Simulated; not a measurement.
A first try at an atomisation energy of ClFGe2H4, SMILES [F][GeH]([Cl])[GeH3], using the program through its Python package.

The script, `clfge2h4.py`:
```python
from collections import Counter

import dft


def total_energy(molecule, charge=0, unpaired=0):
    calc = (
        molecule.calculation()
        .basis("def2-SVP")
        .functional("b3lyp")
    )
    if charge:
        calc = calc.charge(charge)
    if unpaired:
        calc = calc.spin("collinear", total=unpaired)
    return calc.run().report["free_energy_ev"]

geometry_ang = [
    ("F", (-1.5477, -0.5344, -1.7468)),
    ("Ge", (-0.4531, 0.5452, -0.9277)),
    ("Cl", (1.187, 0.9784, -2.2514)),
    ("Ge", (0.4226, -0.5499, 1.0348)),
    ("H", (-1.1443, 1.8658, -0.5427)),
    ("H", (-0.8457, -0.8529, 1.9762)),
    ("H", (1.0729, -1.8822, 0.6381)),
    ("H", (1.4004, 0.373, 1.7636)),
]
mol = dft.Crystal.molecule()
for symbol, xyz in geometry_ang:
    mol = mol.atom(symbol, xyz)

unpaired = {"F": 1, "Ge": 2, "Cl": 1, "H": 1}
counts = Counter(site.symbol for site in mol.cartesian_sites)
atom_energy = {s: total_energy(dft.Crystal.molecule().atom(s, (0, 0, 0)), 0, unpaired[s]) for s in counts}
whole = total_energy(mol, 0, 0)
for s, e in atom_energy.items():
    print(f"{s:2s} x{counts[s]}  {e:14.5f} eV")
print(f"ClFGe2H4: {whole:.5f} eV")
split = sum(counts[s] * e for s, e in atom_energy.items()) - whole
print(f"atomisation energy (no zero-point term): {23.060548 * split:.1f} kcal/mol, {split / sum(counts.values()):.3f} eV an atom")
```

Output of `python clfge2h4.py`:
```text
Traceback (most recent call last):
  File "clfge2h4.py", line 34, in <module>
    atom_energy = {s: total_energy(dft.Crystal.molecule().atom(s, (0, 0, 0)), 0, unpaired[s]) for s in counts}
                      ~~~~~~~~~~~~^^^^^^^^^^^^^^^^^^^^^^^^^^^^^^^^^^^^^^^^^^^^^^^^^^^^^^^^^^^^^^
  File "clfge2h4.py", line 9, in total_energy
    .basis("def2-SVP")
     ~~~~~^^^^^^^^^^^^
  ...
dft.errors.InputError: .basis: cutoff (an energy: a number in eV, or e.g. 30 * az.Ry) is a number, got 'def2-SVP'
```
(Library frames cut from the traceback.)

Why does it end like this?

The fault: the basis name must go under gaussian=. The correction:

```diff
--- before
+++ after
@@ -8,3 +8,3 @@
         molecule.calculation()
-        .basis("def2-SVP")
+        .basis(gaussian="def2-SVP")
         .functional("b3lyp")
```

With that change:

```console
$ python clfge2h4.py
F  x1     -2711.35544 eV
Ge x2    -56509.99329 eV
Cl x1    -12517.40107 eV
H  x4       -13.63995 eV
ClFGe2H4: -128325.83829 eV
atomisation energy (no zero-point term): 519.7 kcal/mol, 2.817 eV an atom
```

Reading the output:
- Total energies depend on the basis set; only differences at equal settings carry meaning.
- The geometry is a force-field or estimated start, not a minimum of this method, and the basis set is short of its limit. All parts are taken at fixed geometry, without zero-point energy.
- b3lyp holds the VWN-RPA fit, as in Gaussian; the form of ORCA and Turbomole is b3lyp5.
- Timing: 8.3 s on 1 thread of Arm Neoverse V1, with other jobs on the host, peak memory 0.35 GiB.

(Lines on the test bed's own set-up are left out of the output.)
